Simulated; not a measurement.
# Mo32S63 (S vacancy in bulk MoS2, 96-site cell): the cost of one run

Method: DFT PBE, scalar-relativistic, plane waves, PAW, and further levels as typed in the inputs.

1 further run of the same task is left out (for a known fault of the program).

## 1. The system as given

It takes space group P3m1 (No. 156, trigonal). The conventional cell has a = 12.676 Å, b = 12.676 Å, c = 12.324 Å, α = 90.00°, β = 90.00°, γ = 120.00°. Mo (site symmetry m) has 5 S at 2.41 Å as nearest neighbours. S (site symmetry 3m) is surrounded by 3 Mo at 2.41 Å. S (site symmetry 1) has 3 Mo at 2.41 Å as nearest neighbours. Around S (site symmetry m) lie 3 Mo at 2.41 Å. Mo (site symmetry m) has 6 S at 2.41 Å as nearest neighbours. Mo (site symmetry 3m) has 6 S at 2.41 Å as nearest neighbours. Only part of the 29 independent sites is listed.

Coordinates:

```cif
data_structure
_symmetry_space_group_name_H-M 'P 1'
_symmetry_Int_Tables_number 1
_cell_length_a 12.6760
_cell_length_b 12.6760
_cell_length_c 12.3240
_cell_angle_alpha 90.000
_cell_angle_beta 90.000
_cell_angle_gamma 120.000
_cell_volume 1714.93
loop_
_atom_site_label
_atom_site_type_symbol
_atom_site_fract_x
_atom_site_fract_y
_atom_site_fract_z
_atom_site_occupancy
Mo1 Mo 0.16667 0.08333 0.75000 1
Mo2 Mo 0.16667 0.33333 0.75000 1
Mo3 Mo 0.91667 0.08333 0.75000 1
S1 S 0.08333 0.16667 0.87700 1
S2 S 0.08333 0.41667 0.62300 1
S3 S 0.08333 0.91667 0.62300 1
S4 S 0.33333 0.16667 0.62300 1
S5 S 0.33333 0.41667 0.62300 1
S6 S 0.83333 0.16667 0.62300 1
S7 S 0.83333 0.91667 0.62300 1
S8 S 0.16667 0.08333 0.37700 1
S9 S 0.16667 0.33333 0.37700 1
S10 S 0.91667 0.08333 0.37700 1
Mo4 Mo 0.41667 0.33333 0.75000 1
Mo5 Mo 0.91667 0.33333 0.75000 1
Mo6 Mo 0.91667 0.83333 0.75000 1
S11 S 0.08333 0.41667 0.87700 1
S12 S 0.08333 0.91667 0.87700 1
S13 S 0.33333 0.16667 0.87700 1
S14 S 0.33333 0.41667 0.87700 1
S15 S 0.83333 0.16667 0.87700 1
S16 S 0.83333 0.91667 0.87700 1
Mo7 Mo 0.08333 0.16667 0.25000 1
S17 S 0.41667 0.33333 0.37700 1
S18 S 0.91667 0.33333 0.37700 1
S19 S 0.91667 0.83333 0.37700 1
Mo8 Mo 0.16667 0.58333 0.75000 1
Mo9 Mo 0.16667 0.83333 0.75000 1
Mo10 Mo 0.41667 0.08333 0.75000 1
Mo11 Mo 0.41667 0.58333 0.75000 1
Mo12 Mo 0.66667 0.08333 0.75000 1
Mo13 Mo 0.66667 0.83333 0.75000 1
S20 S 0.33333 0.66667 0.62300 1
S21 S 0.33333 0.91667 0.62300 1
S22 S 0.58333 0.41667 0.62300 1
S23 S 0.58333 0.91667 0.62300 1
S24 S 0.83333 0.41667 0.62300 1
S25 S 0.83333 0.66667 0.62300 1
Mo14 Mo 0.08333 0.41667 0.25000 1
Mo15 Mo 0.08333 0.91667 0.25000 1
Mo16 Mo 0.33333 0.16667 0.25000 1
Mo17 Mo 0.33333 0.41667 0.25000 1
Mo18 Mo 0.83333 0.16667 0.25000 1
Mo19 Mo 0.83333 0.91667 0.25000 1
S26 S 0.16667 0.58333 0.37700 1
S27 S 0.16667 0.83333 0.37700 1
S28 S 0.41667 0.08333 0.37700 1
S29 S 0.41667 0.58333 0.37700 1
S30 S 0.66667 0.08333 0.37700 1
S31 S 0.66667 0.83333 0.37700 1
S32 S 0.33333 0.66667 0.87700 1
S33 S 0.33333 0.91667 0.87700 1
S34 S 0.58333 0.41667 0.87700 1
S35 S 0.58333 0.91667 0.87700 1
S36 S 0.83333 0.41667 0.87700 1
S37 S 0.83333 0.66667 0.87700 1
S38 S 0.08333 0.66667 0.62300 1
S39 S 0.58333 0.16667 0.62300 1
S40 S 0.58333 0.66667 0.62300 1
S41 S 0.16667 0.08333 0.12300 1
S42 S 0.16667 0.33333 0.12300 1
S43 S 0.91667 0.08333 0.12300 1
Mo20 Mo 0.66667 0.33333 0.75000 1
Mo21 Mo 0.66667 0.58333 0.75000 1
Mo22 Mo 0.91667 0.58333 0.75000 1
S44 S 0.08333 0.66667 0.87700 1
S45 S 0.58333 0.16667 0.87700 1
S46 S 0.58333 0.66667 0.87700 1
Mo23 Mo 0.33333 0.66667 0.25000 1
Mo24 Mo 0.33333 0.91667 0.25000 1
Mo25 Mo 0.58333 0.41667 0.25000 1
Mo26 Mo 0.58333 0.91667 0.25000 1
Mo27 Mo 0.83333 0.41667 0.25000 1
Mo28 Mo 0.83333 0.66667 0.25000 1
S47 S 0.41667 0.33333 0.12300 1
S48 S 0.91667 0.33333 0.12300 1
S49 S 0.91667 0.83333 0.12300 1
S50 S 0.66667 0.33333 0.37700 1
S51 S 0.66667 0.58333 0.37700 1
S52 S 0.91667 0.58333 0.37700 1
Mo29 Mo 0.41667 0.83333 0.75000 1
Mo30 Mo 0.08333 0.66667 0.25000 1
Mo31 Mo 0.58333 0.16667 0.25000 1
Mo32 Mo 0.58333 0.66667 0.25000 1
S53 S 0.16667 0.58333 0.12300 1
S54 S 0.16667 0.83333 0.12300 1
S55 S 0.41667 0.08333 0.12300 1
S56 S 0.41667 0.58333 0.12300 1
S57 S 0.66667 0.08333 0.12300 1
S58 S 0.66667 0.83333 0.12300 1
S59 S 0.41667 0.83333 0.37700 1
S60 S 0.66667 0.33333 0.12300 1
S61 S 0.66667 0.58333 0.12300 1
S62 S 0.91667 0.58333 0.12300 1
S63 S 0.41667 0.83333 0.12300 1
```

## 2. Relaxing the atoms: Mo32S63 defect cell, no spin

Contents of input.yaml:

```yaml
crystal:
  lattice:
    - [12.676, 0.0, 0.0]
    - [-6.338, 10.97773802, 0.0]
    - [0.0, 0.0, 12.324]
  atoms:
    - { symbol: Mo, position: [0.16666667, 0.08333333, 0.75] }
    - { symbol: Mo, position: [0.16666667, 0.33333333, 0.75] }
    - { symbol: Mo, position: [0.91666667, 0.08333333, 0.75] }
    - { symbol: S, position: [0.08333333, 0.16666667, 0.877] }
    - { symbol: S, position: [0.08333333, 0.41666667, 0.623] }
    - { symbol: S, position: [0.08333333, 0.91666667, 0.623] }
    - { symbol: S, position: [0.33333333, 0.16666667, 0.623] }
    - { symbol: S, position: [0.33333333, 0.41666667, 0.623] }
    - { symbol: S, position: [0.83333333, 0.16666667, 0.623] }
    - { symbol: S, position: [0.83333333, 0.91666667, 0.623] }
    - { symbol: S, position: [0.16666667, 0.08333333, 0.377] }
    - { symbol: S, position: [0.16666667, 0.33333333, 0.377] }
    - { symbol: S, position: [0.91666667, 0.08333333, 0.377] }
    - { symbol: Mo, position: [0.41666667, 0.33333333, 0.75] }
    - { symbol: Mo, position: [0.91666667, 0.33333333, 0.75] }
    - { symbol: Mo, position: [0.91666667, 0.83333333, 0.75] }
    - { symbol: S, position: [0.08333333, 0.41666667, 0.877] }
    - { symbol: S, position: [0.08333333, 0.91666667, 0.877] }
    - { symbol: S, position: [0.33333333, 0.16666667, 0.877] }
    - { symbol: S, position: [0.33333333, 0.41666667, 0.877] }
    - { symbol: S, position: [0.83333333, 0.16666667, 0.877] }
    - { symbol: S, position: [0.83333333, 0.91666667, 0.877] }
    - { symbol: Mo, position: [0.08333333, 0.16666667, 0.25] }
    - { symbol: S, position: [0.41666667, 0.33333333, 0.377] }
    - { symbol: S, position: [0.91666667, 0.33333333, 0.377] }
    - { symbol: S, position: [0.91666667, 0.83333333, 0.377] }
    - { symbol: Mo, position: [0.16666667, 0.58333333, 0.75] }
    - { symbol: Mo, position: [0.16666667, 0.83333333, 0.75] }
    - { symbol: Mo, position: [0.41666667, 0.08333333, 0.75] }
    - { symbol: Mo, position: [0.41666667, 0.58333333, 0.75] }
    - { symbol: Mo, position: [0.66666667, 0.08333333, 0.75] }
    - { symbol: Mo, position: [0.66666667, 0.83333333, 0.75] }
    - { symbol: S, position: [0.33333333, 0.66666667, 0.623] }
    - { symbol: S, position: [0.33333333, 0.91666667, 0.623] }
    - { symbol: S, position: [0.58333333, 0.41666667, 0.623] }
    - { symbol: S, position: [0.58333333, 0.91666667, 0.623] }
    - { symbol: S, position: [0.83333333, 0.41666667, 0.623] }
    - { symbol: S, position: [0.83333333, 0.66666667, 0.623] }
    - { symbol: Mo, position: [0.08333333, 0.41666667, 0.25] }
    - { symbol: Mo, position: [0.08333333, 0.91666667, 0.25] }
    - { symbol: Mo, position: [0.33333333, 0.16666667, 0.25] }
    - { symbol: Mo, position: [0.33333333, 0.41666667, 0.25] }
    - { symbol: Mo, position: [0.83333333, 0.16666667, 0.25] }
    - { symbol: Mo, position: [0.83333333, 0.91666667, 0.25] }
    - { symbol: S, position: [0.16666667, 0.58333333, 0.377] }
    - { symbol: S, position: [0.16666667, 0.83333333, 0.377] }
    - { symbol: S, position: [0.41666667, 0.08333333, 0.377] }
    - { symbol: S, position: [0.41666667, 0.58333333, 0.377] }
    - { symbol: S, position: [0.66666667, 0.08333333, 0.377] }
    - { symbol: S, position: [0.66666667, 0.83333333, 0.377] }
    - { symbol: S, position: [0.33333333, 0.66666667, 0.877] }
    - { symbol: S, position: [0.33333333, 0.91666667, 0.877] }
    - { symbol: S, position: [0.58333333, 0.41666667, 0.877] }
    - { symbol: S, position: [0.58333333, 0.91666667, 0.877] }
    - { symbol: S, position: [0.83333333, 0.41666667, 0.877] }
    - { symbol: S, position: [0.83333333, 0.66666667, 0.877] }
    - { symbol: S, position: [0.08333333, 0.66666667, 0.623] }
    - { symbol: S, position: [0.58333333, 0.16666667, 0.623] }
    - { symbol: S, position: [0.58333333, 0.66666667, 0.623] }
    - { symbol: S, position: [0.16666667, 0.08333333, 0.123] }
    - { symbol: S, position: [0.16666667, 0.33333333, 0.123] }
    - { symbol: S, position: [0.91666667, 0.08333333, 0.123] }
    - { symbol: Mo, position: [0.66666667, 0.33333333, 0.75] }
    - { symbol: Mo, position: [0.66666667, 0.58333333, 0.75] }
    - { symbol: Mo, position: [0.91666667, 0.58333333, 0.75] }
    - { symbol: S, position: [0.08333333, 0.66666667, 0.877] }
    - { symbol: S, position: [0.58333333, 0.16666667, 0.877] }
    - { symbol: S, position: [0.58333333, 0.66666667, 0.877] }
    - { symbol: Mo, position: [0.33333333, 0.66666667, 0.25] }
    - { symbol: Mo, position: [0.33333333, 0.91666667, 0.25] }
    - { symbol: Mo, position: [0.58333333, 0.41666667, 0.25] }
    - { symbol: Mo, position: [0.58333333, 0.91666667, 0.25] }
    - { symbol: Mo, position: [0.83333333, 0.41666667, 0.25] }
    - { symbol: Mo, position: [0.83333333, 0.66666667, 0.25] }
    - { symbol: S, position: [0.41666667, 0.33333333, 0.123] }
    - { symbol: S, position: [0.91666667, 0.33333333, 0.123] }
    - { symbol: S, position: [0.91666667, 0.83333333, 0.123] }
    - { symbol: S, position: [0.66666667, 0.33333333, 0.377] }
    - { symbol: S, position: [0.66666667, 0.58333333, 0.377] }
    - { symbol: S, position: [0.91666667, 0.58333333, 0.377] }
    - { symbol: Mo, position: [0.41666667, 0.83333333, 0.75] }
    - { symbol: Mo, position: [0.08333333, 0.66666667, 0.25] }
    - { symbol: Mo, position: [0.58333333, 0.16666667, 0.25] }
    - { symbol: Mo, position: [0.58333333, 0.66666667, 0.25] }
    - { symbol: S, position: [0.16666667, 0.58333333, 0.123] }
    - { symbol: S, position: [0.16666667, 0.83333333, 0.123] }
    - { symbol: S, position: [0.41666667, 0.08333333, 0.123] }
    - { symbol: S, position: [0.41666667, 0.58333333, 0.123] }
    - { symbol: S, position: [0.66666667, 0.08333333, 0.123] }
    - { symbol: S, position: [0.66666667, 0.83333333, 0.123] }
    - { symbol: S, position: [0.41666667, 0.83333333, 0.377] }
    - { symbol: S, position: [0.66666667, 0.33333333, 0.123] }
    - { symbol: S, position: [0.66666667, 0.58333333, 0.123] }
    - { symbol: S, position: [0.91666667, 0.58333333, 0.123] }
    - { symbol: S, position: [0.41666667, 0.83333333, 0.123] }
scf:
  occupations: { method: fixed }
output:
  forces: true
  stress: false
  eigenvalues: true
  efg: {}
kpoints:
  mp_grid: { grid: [1, 1, 1], shift: [0.0, 0.0, 0.0] }
hamiltonian:
  xc: pbe
relax:
  f_tol: 0.01
  max_steps: 60
```

Command:

```sh
$ dft run input.yaml --threads 8 --pin off --max-ram 20480MiB --backend cpu --events-out ev --progress --plain --runs-dir out
```

What time and memory should one allow on 8 threads of Intel Xeon 6975P-C (Granite Rapids), shared host?

About 56 s, with a peak of 2.7 GiB.
